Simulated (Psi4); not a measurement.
# GaH3Cl− ([GaClH3]-) at B3LYP/cc-pVDZ (sweep point 5)

Aim: the vertical ionisation energy of GaH3Cl− ([GaClH3]-) at B3LYP/cc-pVDZ (sweep point 5), from 2 runs. 

The results are computed with Psi4 1.11.

## 1. The structure to begin with

GaH3Cl− has 5 atoms, charge -1, and is taken as a singlet. SMILES: `[H][Ga-]([H])([H])[Cl]`. Geometry: a GFN2-xTB relaxation, a rough one for these elements and not checked as a minimum.

Bond lengths: Ga1–Cl2 2.091 Å, Ga1–H3 1.572 Å, Ga1–H4 1.573 Å, Ga1–H5 1.572 Å. Angles: Cl2–Ga1–H3 109.8°, Cl2–Ga1–H4 109.1°, Cl2–Ga1–H5 109.3°, H3–Ga1–H4 109.5°, H3–Ga1–H5 109.7°, H4–Ga1–H5 109.4°.

## 2. The energy at B3LYP/cc-pVDZ (sweep point 5)

calc.inp

```
memory 1600 MB

molecule mol {
  -1 1
  Ga     0.00519675    -0.00175745    -0.19768425
  Cl     0.01424853    -0.03369382     3.75303388
  H      2.79834424     0.02254443    -1.21072863
  H     -1.41455449     2.43217201    -1.14732832
  H     -1.40321613    -2.41926518    -1.19729268
  units bohr
  symmetry c1
}

set {
  basis                cc-pVDZ
  puream               true
  scf_type             pk
  dft_radial_points    99
  dft_spherical_points 590
}

energy("b3lyp")
```

The run is started by

```console
psi4 calc.inp calc.out -n 1
```

calc.out:

```text
[...]
  Running in c1 symmetry.
[...]
  Nuclear repulsion =  174.280749125555189
[...]
  Multiplicity = 1
[...]
  Nalpha       = 26
  Nbeta        = 26
[...]
    Number of basis functions: 60
[...]
   @RKS iter   1: -2385.94832289606165   -2.62476e+00   1.94816e-02 ADIIS/DIIS
[...]
   @RKS iter   8: -2386.97097624800017   -8.97408e-08   7.88942e-07 DIIS
[...]
    Orbital Energies [Eh]
    ---------------------
    Doubly Occupied:
       1A   -372.367501     2A   -101.303733     3A    -45.730140
       4A    -40.483202     5A    -40.482662     6A    -40.482653
       7A     -9.224665     8A     -6.983472     9A     -6.979113
      10A     -6.979105    11A     -5.285808    12A     -3.570200
      13A     -3.566171    14A     -3.566163    15A     -0.640333
      16A     -0.617922    17A     -0.617892    18A     -0.612600
      19A     -0.612566    20A     -0.573905    21A     -0.254574
      22A     -0.132795    23A     -0.128848    24A     -0.128742
      25A     -0.064640    26A     -0.064038
[...]
  @RKS Final Energy: -2386.97097624800017
   => Energetics <=
    Nuclear Repulsion Energy =            174.2807491255551895
    One-Electron Energy =               -3680.1632276135533175
    Two-Electron Energy =                1203.2003243857889174
    DFT Exchange-Correlation Energy =     -84.2888221457912721
    Empirical Dispersion Energy =           0.0000000000000000
    VV10 Nonlocal Energy =                  0.0000000000000000
    Total Energy =                      -2386.9709762480001700
[...]
 Multipole Moments:
 ------------------------------------------------------------------------------------
     Multipole            Electronic (a.u.)      Nuclear  (a.u.)        Total (a.u.)
 ------------------------------------------------------------------------------------
 L = 1.  Multiply by 2.5417464519 to convert [e a0] to [Debye]
 Dipole X            :          0.0253579           -0.0152881            0.0100698
 Dipole Y            :         -0.0197878            0.0109330           -0.0088548
 Dipole Z            :          0.6387608           -0.2747621            0.3639987
 Magnitude           :                                                    0.3642456
[...]
```

It took 10 s on 1 thread of Intel Xeon 6975P-C (Granite Rapids), shared host; peak memory 0.9 GiB.

## 3. Doublet neutral GaH3Cl at the same level

calc.dat

```
memory 1600 MB

molecule {
  0 2
  Ga     0.00519675    -0.00175745    -0.19768425
  Cl     0.01424853    -0.03369382     3.75303388
  H      2.79834424     0.02254443    -1.21072863
  H     -1.41455449     2.43217201    -1.14732832
  H     -1.40321613    -2.41926518    -1.19729268
  units bohr
  symmetry c1
}

set {
  basis                cc-pVDZ
  reference            uks
  puream               true
  scf_type             pk
  dft_radial_points    99
  dft_spherical_points 590
  maxiter              150
}

energy("b3lyp")
print_variables()
```

The run is started by

```console
psi4 -i calc.dat -o calc.out -n 1
```

calc.out:

```text
[...]
  Running in c1 symmetry.
[...]
  Nuclear repulsion =  174.280749125555189
[...]
  Multiplicity = 2
[...]
  Nalpha       = 26
  Nbeta        = 25
[...]
    Number of basis functions: 60
[...]
   @UKS iter   1: -2385.77834222282036   -2.45478e+00   1.98478e-02 ADIIS/DIIS
[...]
   @UKS iter  17: -2386.81742208494916   -1.06056e-08   8.19546e-07 DIIS
[...]
   @S^2 Observed:                7.581507838E-01
[...]
    Orbital Energies [Eh]
    ---------------------
    Alpha Occupied:
       1A   -372.622172     2A   -101.554717     3A    -45.985396
       4A    -40.739142     5A    -40.737839     6A    -40.737203
       7A     -9.474660     8A     -7.234515     9A     -7.231806
      10A     -7.226872    11A     -5.540408    12A     -3.825056
      13A     -3.822671    14A     -3.818553    15A     -0.891126
      16A     -0.876030    17A     -0.870537    18A     -0.867698
      19A     -0.866672    20A     -0.820869    21A     -0.511564
      22A     -0.393318    23A     -0.370648    24A     -0.359890
      25A     -0.333866    26A     -0.300063
    Alpha Virtual:
[...]
  @UKS Final Energy: -2386.81742208494916
   => Energetics <=
    Nuclear Repulsion Energy =            174.2807491255551895
    One-Electron Energy =               -3667.4003436547245656
    Two-Electron Energy =                1190.3367855464873628
    DFT Exchange-Correlation Energy =     -84.0346131022671017
    Empirical Dispersion Energy =           0.0000000000000000
    VV10 Nonlocal Energy =                  0.0000000000000000
    Total Energy =                      -2386.8174220849487028
[...]
 Multipole Moments:
 ------------------------------------------------------------------------------------
     Multipole            Electronic (a.u.)      Nuclear  (a.u.)        Total (a.u.)
 ------------------------------------------------------------------------------------
 L = 1.  Multiply by 2.5417464519 to convert [e a0] to [Debye]
 Dipole X            :         -0.2016986           -0.0152881           -0.2169868
 Dipole Y            :          0.3091069            0.0109330            0.3200399
 Dipole Z            :         -0.0246729           -0.2747621           -0.2994350
 Magnitude           :                                                    0.4890502
[...]
```

Run time: 17 s. Hardware: 1 thread of Intel Xeon 6975P-C (Granite Rapids), shared host; peak memory 0.9 GiB.

## 4. What came out

Level: B3LYP/cc-pVDZ (sweep point 5).

| quantity | value |
| --- | --- |
| singlet GaH3Cl−: total energy | -2386.97098 Eh |
| singlet GaH3Cl−: HOMO energy | -1.74 eV |
| singlet GaH3Cl−: LUMO energy | 5.88 eV |
| singlet GaH3Cl−: HOMO–LUMO gap (to an unbound level, set by the basis) | 7.62 eV |
| doublet neutral GaH3Cl: total energy | -2386.81742 Eh |
| doublet neutral GaH3Cl: dipole moment | 1.24 D |
| doublet neutral GaH3Cl: HOMO energy (highest over α and β) | -7.69 eV |
| doublet neutral GaH3Cl: LUMO energy (lowest over α and β) | -6.60 eV |
| doublet neutral GaH3Cl: ⟨S²⟩ | 0.758 |
| vertical detachment energy (to the doublet neutral) | 4.178 eV |

What this shows: Removing an electron at fixed nuclei costs 4.18 eV (403 kJ/mol). The negative HOMO energy of the first species, 1.74 eV, lies 2.44 eV below that difference.
